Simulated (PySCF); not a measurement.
# Ra(mal)2: forces at shaken geometries

How stiff is Ra(mal)2? Its atoms are displaced at random by several amounts. The species was built from a template and needn't be a known compound.

The runs use PySCF 2.14.0; r2SCAN, Ra CRENBL with ECP78, O def2-SVP, C def2-SVP, H def2-SVP; scalar-relativistic core potentials, no spin–orbit coupling.

5 further runs of the same task are left out: 2 for a known fault of the program, 3 that didn't finish.

## (1) Where the work starts

17 atoms, charge 0, spin multiplicity 1.

Bond lengths: Ra1–O2 2.672 Å, Ra1–O3 2.672 Å, Ra1–O10 2.672 Å, Ra1–O11 2.672 Å, O2–C4 1.261 Å, O3–C5 1.261 Å, C4–C6 1.410 Å, C4–H7 1.117 Å, C5–C6 1.410 Å, C5–H8 1.117 Å, C6–H9 1.094 Å, O10–C12 1.261 Å, O11–C13 1.261 Å, C12–C14 1.410 Å, C12–H15 1.117 Å, C13–C14 1.410 Å, C13–H16 1.117 Å, C14–H17 1.094 Å. Angles: O2–Ra1–O3 67.2°, O2–Ra1–O10 133.9°, O2–Ra1–O11 133.9°, O3–Ra1–O10 133.9°, O3–Ra1–O11 133.9°, O10–Ra1–O11 67.2°, Ra1–O2–C4 136.1°, Ra1–O3–C5 136.1°, O2–C4–C6 127.7°, O2–C4–H7 117.1°, C6–C4–H7 115.3°, O3–C5–C6 127.7°, O3–C5–H8 117.1°, C6–C5–H8 115.3°, C4–C6–C5 125.3°, C4–C6–H9 117.3°, C5–C6–H9 117.3°, Ra1–O10–C12 136.1° and more.

As a file:

```tsv
atom	x (Å)	y (Å)	z (Å)
Ra1	0.0000	0.0000	0.0000
O2	1.0454	1.0454	2.2256
O3	-1.0454	-1.0454	2.2256
C4	0.8855	0.8855	3.4657
C5	-0.8855	-0.8855	3.4657
C6	0.0000	0.0000	4.1128
H7	1.5126	1.5126	4.1440
H8	-1.5126	-1.5126	4.1440
H9	0.0000	0.0000	5.2065
O10	1.0454	-1.0454	-2.2256
O11	-1.0454	1.0454	-2.2256
C12	0.8855	-0.8855	-3.4657
C13	-0.8855	0.8855	-3.4657
C14	0.0000	0.0000	-4.1128
H15	1.5126	-1.5126	-4.1440
H16	-1.5126	1.5126	-4.1440
H17	0.0000	0.0000	-5.2065
```

Formal oxidation states: Ra +2. Ligands: mal is a β-dialdehyde anion (malondialdehyde). An earlier session relaxed this geometry at r2SCAN, Ra CRENBL with ECP78, O def2-SVP, C def2-SVP, H def2-SVP (singlet, point group D2d).

Its energy there is -556.710320 Eh.

## (2) Atoms moved at random, σ = 0.06 Å

run.py (the lines that set the calculation)

```python
mol = gto.M(atom='''
Ra    -0.04684    -0.09283     0.02860
O      1.09379     1.08218     2.24476
O     -1.04568    -0.97246     2.20542
C      0.94886     0.84810     3.54097
C     -0.86648    -0.86338     3.46652
C      0.06418    -0.02613     4.06972
H      1.50405     1.58254     4.03540
H     -1.42487    -1.49398     4.16165
H      0.01219     0.04525     5.21737
O      0.89005    -1.04052    -2.27109
O     -1.04419     0.92749    -2.34228
C      0.76591    -0.92316    -3.50986
C     -0.92759     0.96073    -3.44798
C      0.09855    -0.10093    -3.95850
H      1.53792    -1.44543    -4.09476
H     -1.48346     1.45373    -4.12713
H     -0.07641     0.05880    -5.21882''',
    basis={'Ra': 'CRENBL', 'O': 'def2-SVP', 'C': 'def2-SVP', 'H': 'def2-SVP'},
    ecp={'Ra': 'CRENBL'},
    charge=0, spin=0)
mf = dft.RKS(mol, xc='R2SCAN')
mf.grids.atom_grid = (50, 194)
mf = mf.density_fit()  # fitting sets: Ra AutoAux, O def2-universal-JKFIT, C def2-universal-JKFIT, H def2-universal-JKFIT
mf.conv_tol = 1e-08; mf.max_cycle = 55
mf.kernel(dm0)  # dm0: the density of the relaxed state
```

On the command line:

```bash
$ OMP_NUM_THREADS=4 python run.py
```

Output:

```text
init E= -556.680273584387
  HOMO = -0.202219426486806  LUMO = -0.0990170790909239  gap/eV = 2.80828
cycle= 1 E= -556.454183026309  delta_E= 0.226  |g|= 0.438  |ddm|= 1.54
  HOMO = -0.105460383145669  LUMO = -0.0696012185584962  gap/eV = 0.97578
cycle= 2 E= -555.892621815449  delta_E= 0.562  |g|= 1.49  |ddm|=  2.5
  HOMO = -0.169121304251166  LUMO = -0.0767538612211105  gap/eV = 2.51345
cycle= 3 E= -556.492707983246  delta_E= -0.6  |g|= 0.239  |ddm|= 1.95
  HOMO = -0.163420845769063  LUMO = -0.0797957480329465  gap/eV = 2.27555
cycle= 4 E= -556.505410032742  delta_E= -0.0127  |g|= 0.102  |ddm|= 0.41
  HOMO = -0.171929469914916  LUMO = -0.0801759724964342  gap/eV = 2.49674
cycle= 5 E= -556.507179657116  delta_E= -0.00177  |g|= 0.0458  |ddm|= 0.151
  HOMO = -0.169780068643989  LUMO = -0.079801395225644  gap/eV = 2.44844
cycle= 6 E= -556.507566204306  delta_E= -0.000387  |g|= 0.0185  |ddm|= 0.0684
  HOMO = -0.169653256022435  LUMO = -0.0795624595606981  gap/eV = 2.45150
cycle= 7 E= -556.507636174435  delta_E= -7e-05  |g|= 0.00674  |ddm|= 0.0306
  HOMO = -0.169675709628219  LUMO = -0.079602016881271  gap/eV = 2.45103
cycle= 8 E= -556.507646513081  delta_E= -1.03e-05  |g|= 0.00217  |ddm|= 0.0102
  HOMO = -0.169767118697849  LUMO = -0.0796650934543841  gap/eV = 2.45180
cycle= 9 E= -556.507647561748  delta_E= -1.05e-06  |g|= 0.000761  |ddm|= 0.00323
  HOMO = -0.169784125764664  LUMO = -0.0796683031866934  gap/eV = 2.45218
cycle= 10 E= -556.507647699363  delta_E= -1.38e-07  |g|= 0.000216  |ddm|= 0.00118
  HOMO = -0.169777312197086  LUMO = -0.0796553232672927  gap/eV = 2.45234
cycle= 11 E= -556.50764770974  delta_E= -1.04e-08  |g|= 6.85e-05  |ddm|= 0.000306
  HOMO = -0.169779432288841  LUMO = -0.0796561164975671  gap/eV = 2.45238
cycle= 12 E= -556.507647710829  delta_E= -1.09e-09  |g|= 2.34e-05  |ddm|= 0.000103
  HOMO = -0.169777366784927  LUMO = -0.0796589259346128  gap/eV = 2.45225
Extra cycle  E= -556.507647710451  delta_E= 3.77e-10  |g|= 4.29e-05  |ddm|= 8.51e-05
converged SCF energy = -556.507647710451
```

It took 15 s on 4 threads of Arm Neoverse V2, shared host.

It gives: E = -556.507648 Eh (+5.515 eV from the relaxed state), HOMO -4.62 eV, LUMO -2.17 eV, Mulliken charge on Ra1 +1.29 e, largest force component 17.975 eV/Å. 

```tsv
atom	Fx	Fy	Fz (eV/Å)
Ra1	0.585	0.263	-0.641
O2	-0.284	-1.089	1.702
O3	-0.395	-0.448	1.430
C4	0.042	1.477	-6.381
C5	0.495	0.065	-1.798
C6	-0.823	-0.564	4.228
H7	1.174	0.950	2.246
H8	-0.649	-0.360	0.163
H9	0.052	-0.464	-1.474
O10	0.586	-1.428	4.803
O11	-3.330	2.086	14.542
C12	12.234	-12.410	6.793
C13	7.243	-7.054	-8.999
C14	-15.519	17.975	-15.648
H15	-0.141	-0.791	-0.717
H16	-2.430	2.695	-3.144
H17	1.161	-0.902	2.898
```

## (3) Atoms moved at random, σ = 0.15 Å

run.py (the lines that set the calculation)

```python
mol = gto.M(atom='''
Ra     0.17720     0.05684     0.41085
O      1.01682     1.09139     2.20365
O     -1.08428    -0.97239     2.12281
C      0.69794     0.57982     3.33653
C     -0.80536    -0.84272     3.32367
C      0.22512     0.04812     3.98059
H      1.58892     1.69205     4.42744
H     -1.77425    -1.55645     4.13370
H      0.24487     0.17749     5.26232
O      0.68862    -1.20099    -2.23365
O     -1.04321     0.85297    -2.34148
C      0.85063    -0.91296    -3.53778
C     -1.01232     1.02460    -3.47417
C      0.12737    -0.04161    -4.14309
H      1.52774    -1.56921    -4.09713
H     -1.51725     1.72847    -4.17802
H      0.09144    -0.15542    -5.19625''',
    basis={'Ra': 'CRENBL', 'O': 'def2-SVP', 'C': 'def2-SVP', 'H': 'def2-SVP'},
    ecp={'Ra': 'CRENBL'},
    charge=0, spin=0)
mf = dft.RKS(mol, xc='R2SCAN')
mf.grids.atom_grid = (50, 194)
mf = mf.density_fit()  # fitting sets: Ra AutoAux, O def2-universal-JKFIT, C def2-universal-JKFIT, H def2-universal-JKFIT
mf.conv_tol = 1e-08; mf.max_cycle = 55
mf.kernel(dm0)  # dm0: the density of the relaxed state
```

On the command line:

```bash
$ OMP_NUM_THREADS=4 python run.py
```

Output:

```text
init E= -555.801588282089
  HOMO = -0.331086959154051  LUMO = -0.324538523981796  gap/eV = 0.17819
cycle= 1 E= -554.28710582219  delta_E= 1.51  |g|= 1.79  |ddm|= 4.07
  HOMO = -0.104035949824991  LUMO = -0.0868851031560883  gap/eV = 0.46670
cycle= 2 E= -497.497735203907  delta_E= 56.8  |g|= 8.35  |ddm|= 22.1
  HOMO = -0.147737974523999  LUMO = -0.0994242447674161  gap/eV = 1.31468
cycle= 3 E= -552.613403413783  delta_E= -55.1  |g|= 2.79  |ddm|= 21.6
  HOMO = -0.0794782254023616  LUMO = -0.0471368148283383  gap/eV = 0.88005
cycle= 4 E= -555.870836609122  delta_E= -3.26  |g|= 0.727  |ddm|= 3.87
  HOMO = -0.141412676065165  LUMO = -0.107997586253966  gap/eV = 0.90927
cycle= 5 E= -555.887522405247  delta_E= -0.0167  |g|= 0.643  |ddm|= 1.55
  HOMO = -0.152250345440443  LUMO = -0.121278240156752  gap/eV = 0.84279
cycle= 6 E= -555.981973624774  delta_E= -0.0945  |g|= 0.302  |ddm|= 0.98
  HOMO = -0.151611004001248  LUMO = -0.116401668382611  gap/eV = 0.95809
cycle= 7 E= -556.002141664576  delta_E= -0.0202  |g|= 0.147  |ddm|= 0.524
  HOMO = -0.142575360183684  LUMO = -0.126512351968292  gap/eV = 0.43710
cycle= 8 E= -556.005099290267  delta_E= -0.00296  |g|= 0.0942  |ddm|= 0.268
  HOMO = -0.138489796315495  LUMO = -0.132168115651436  gap/eV = 0.17202
cycle= 9 E= -556.008145597361  delta_E= -0.00305  |g|= 0.0421  |ddm|= 0.258
cycle= 10 E= -555.630734543569  delta_E= 0.377  |g|= 0.985  |ddm|= 1.75
  HOMO = -0.137933899053581  LUMO = -0.136046498091549  gap/eV = 0.05136
cycle= 11 E= -556.007231778074  delta_E= -0.376  |g|= 0.0556  |ddm|= 1.51
  HOMO = -0.137886599560481  LUMO = -0.135022305496553  gap/eV = 0.07794
cycle= 12 E= -556.008678036654  delta_E= -0.00145  |g|= 0.0124  |ddm|= 0.172
  HOMO = -0.138989541368144  LUMO = -0.133996957907135  gap/eV = 0.13586
cycle= 13 E= -556.008691490058  delta_E= -1.35e-05  |g|= 0.0106  |ddm|= 0.128
  HOMO = -0.138444973304444  LUMO = -0.134377690607201  gap/eV = 0.11068
cycle= 14 E= -556.008745388644  delta_E= -5.39e-05  |g|= 0.00408  |ddm|= 0.0444
  HOMO = -0.138177535294925  LUMO = -0.134646558593937  gap/eV = 0.09608
cycle= 15 E= -556.00875393169  delta_E= -8.54e-06  |g|= 0.00141  |ddm|= 0.0337
  HOMO = -0.138226130829063  LUMO = -0.134606250650976  gap/eV = 0.09850
cycle= 16 E= -556.00875493672  delta_E= -1.01e-06  |g|= 0.00043  |ddm|= 0.00638
  HOMO = -0.138251786677417  LUMO = -0.134591353741393  gap/eV = 0.09961
cycle= 17 E= -556.008755029562  delta_E= -9.28e-08  |g|= 0.000114  |ddm|= 0.00289
  HOMO = -0.138247780465834  LUMO = -0.134592288514797  gap/eV = 0.09947
cycle= 18 E= -556.008755034639  delta_E= -5.08e-09  |g|= 4.04e-05  |ddm|= 0.000458
  HOMO = -0.1382443006588  LUMO = -0.134590771046159  gap/eV = 0.09942
Extra cycle  E= -556.00875503266  delta_E= 1.98e-09  |g|= 9.15e-05  |ddm|= 0.000202
converged SCF energy = -556.00875503266
```

Run time: 19 s. Hardware: 4 threads of Arm Neoverse V2, shared host.

Result: E = -556.008755 Eh (+19.091 eV from the relaxed state), HOMO -3.76 eV, LUMO -3.66 eV, Mulliken charge on Ra1 +1.29 e, largest force component 48.299 eV/Å. The gap is small, and the closed shell wasn't tested for a lower spin-broken solution.

```tsv
atom	Fx	Fy	Fz (eV/Å)
Ra1	-0.129	-1.077	-8.744
O2	0.534	-0.137	3.865
O3	-0.233	-0.462	3.238
C4	38.183	44.238	-43.968
C5	-4.588	-3.365	2.622
C6	-35.203	-39.172	48.299
H7	-0.726	-1.103	-1.317
H8	2.831	2.048	-1.637
H9	-0.732	-1.461	-3.817
O10	1.418	0.567	-1.066
O11	-2.310	1.411	8.458
C12	0.879	-4.005	6.743
C13	5.482	-4.484	-7.892
C14	-5.590	6.403	-3.056
H15	0.366	-0.196	-0.342
H16	-0.408	0.274	0.304
H17	0.226	0.518	-1.689
```

## (4) Atoms moved at random, σ = 0.03 Å

run.py (the lines that set the calculation)

```python
mol = gto.M(atom='''
Ra    -0.00075    -0.02923     0.06409
O      1.04818     1.00404     2.26842
O     -1.05484    -1.00449     2.24884
C      0.85341     0.86387     3.42156
C     -0.85279    -0.88363     3.45953
C      0.00807     0.01675     4.14579
H      1.50225     1.51410     4.13715
H     -1.49636    -1.50638     4.13927
H     -0.01384    -0.01820     5.20633
O      1.03199    -0.99166    -2.22264
O     -1.00291     1.09722    -2.25850
C      0.90020    -0.92035    -3.46183
C     -0.91765     0.91187    -3.50615
C     -0.00578    -0.07174    -4.14585
H      1.50727    -1.52886    -4.12258
H     -1.47024     1.54990    -4.16454
H     -0.03621    -0.00322    -5.20889''',
    basis={'Ra': 'CRENBL', 'O': 'def2-SVP', 'C': 'def2-SVP', 'H': 'def2-SVP'},
    ecp={'Ra': 'CRENBL'},
    charge=0, spin=0)
mf = dft.RKS(mol, xc='R2SCAN')
mf.grids.atom_grid = (50, 194)
mf = mf.density_fit()  # fitting sets: Ra AutoAux, O def2-universal-JKFIT, C def2-universal-JKFIT, H def2-universal-JKFIT
mf.conv_tol = 1e-08; mf.max_cycle = 55
mf.kernel(dm0)  # dm0: the density of the relaxed state
```

On the command line:

```bash
$ OMP_NUM_THREADS=4 python run.py
```

Output:

```text
init E= -556.760093923136
  HOMO = -0.17819824086483  LUMO = -0.0558261568613965  gap/eV = 3.32991
cycle= 1 E= -556.674596385209  delta_E= 0.0855  |g|= 0.198  |ddm|= 0.629
  HOMO = -0.176494044542213  LUMO = -0.0668800551378036  gap/eV = 2.98275
cycle= 2 E= -556.638277964726  delta_E= 0.0363  |g|= 0.445  |ddm|= 0.849
  HOMO = -0.183635329148169  LUMO = -0.0596511256359578  gap/eV = 3.37378
cycle= 3 E= -556.683941683676  delta_E= -0.0457  |g|= 0.0463  |ddm|= 0.558
  HOMO = -0.187559924531716  LUMO = -0.059969567308085  gap/eV = 3.47191
cycle= 4 E= -556.684362173868  delta_E= -0.00042  |g|= 0.0245  |ddm|= 0.088
  HOMO = -0.186965313189251  LUMO = -0.0598901529416208  gap/eV = 3.45789
cycle= 5 E= -556.684489201847  delta_E= -0.000127  |g|= 0.0103  |ddm|= 0.0386
  HOMO = -0.186592838212728  LUMO = -0.0596972852698138  gap/eV = 3.45300
cycle= 6 E= -556.684512625053  delta_E= -2.34e-05  |g|= 0.00217  |ddm|= 0.0131
  HOMO = -0.186657488220833  LUMO = -0.0596926821992142  gap/eV = 3.45489
cycle= 7 E= -556.684513460266  delta_E= -8.35e-07  |g|= 0.00123  |ddm|= 0.00361
  HOMO = -0.186691643762534  LUMO = -0.0596958649073718  gap/eV = 3.45573
cycle= 8 E= -556.684513801489  delta_E= -3.41e-07  |g|= 0.000481  |ddm|= 0.00186
  HOMO = -0.186686991509977  LUMO = -0.0597045199805823  gap/eV = 3.45537
cycle= 9 E= -556.684513855727  delta_E= -5.42e-08  |g|= 8.67e-05  |ddm|= 0.0006
  HOMO = -0.186684809751375  LUMO = -0.0597036032124434  gap/eV = 3.45533
cycle= 10 E= -556.684513857312  delta_E= -1.59e-09  |g|= 3.45e-05  |ddm|= 0.000135
  HOMO = -0.18668459708383  LUMO = -0.0597012239464182  gap/eV = 3.45539
Extra cycle  E= -556.684513855996  delta_E= 1.32e-09  |g|= 8.39e-05  |ddm|= 0.000138
converged SCF energy = -556.684513855996
```

Wall time 13 s (4 threads of Arm Neoverse V2, shared host).

Result: E = -556.684514 Eh (+0.702 eV from the relaxed state), HOMO -5.08 eV, LUMO -1.62 eV, Mulliken charge on Ra1 +1.33 e, largest force component 7.660 eV/Å. 

```tsv
atom	Fx	Fy	Fz (eV/Å)
Ra1	-0.042	0.147	-0.959
O2	0.645	0.488	-6.519
O3	-0.054	-0.264	-1.822
C4	0.816	0.779	7.660
C5	-0.327	0.420	2.677
C6	-0.998	-1.231	-2.164
H7	-0.473	-0.342	-0.457
H8	0.168	-0.091	-0.038
H9	0.201	0.202	1.117
O10	0.351	-0.409	1.063
O11	-0.331	0.014	-0.283
C12	-1.506	1.454	-0.699
C13	3.052	-2.578	1.095
C14	-1.596	1.729	1.808
H15	0.776	-0.735	-0.407
H16	-0.899	0.788	-0.930
H17	0.217	-0.371	-1.142
```

## (5) Results

| σ (Å) | energy rise (eV) | harmonic estimate −½ F·u (eV) | largest force component (eV/Å) |
| --- | --- | --- | --- |
| 0.06 | 5.515 | 6.023 | 17.97 |
| 0.15 | 19.091 | 21.364 | 48.30 |
| 0.03 | 0.702 | 0.702 | 7.66 |

Every displacement raises the energy. For a harmonic well the rise equals −½ F·u; the two differ by at most 12 % here (a move with σ = 0.15 Å), from anharmonicity, the grid and the small forces left at the relaxed point. These are double-zeta-type bases without diffuse functions. Spin–orbit coupling is left out.
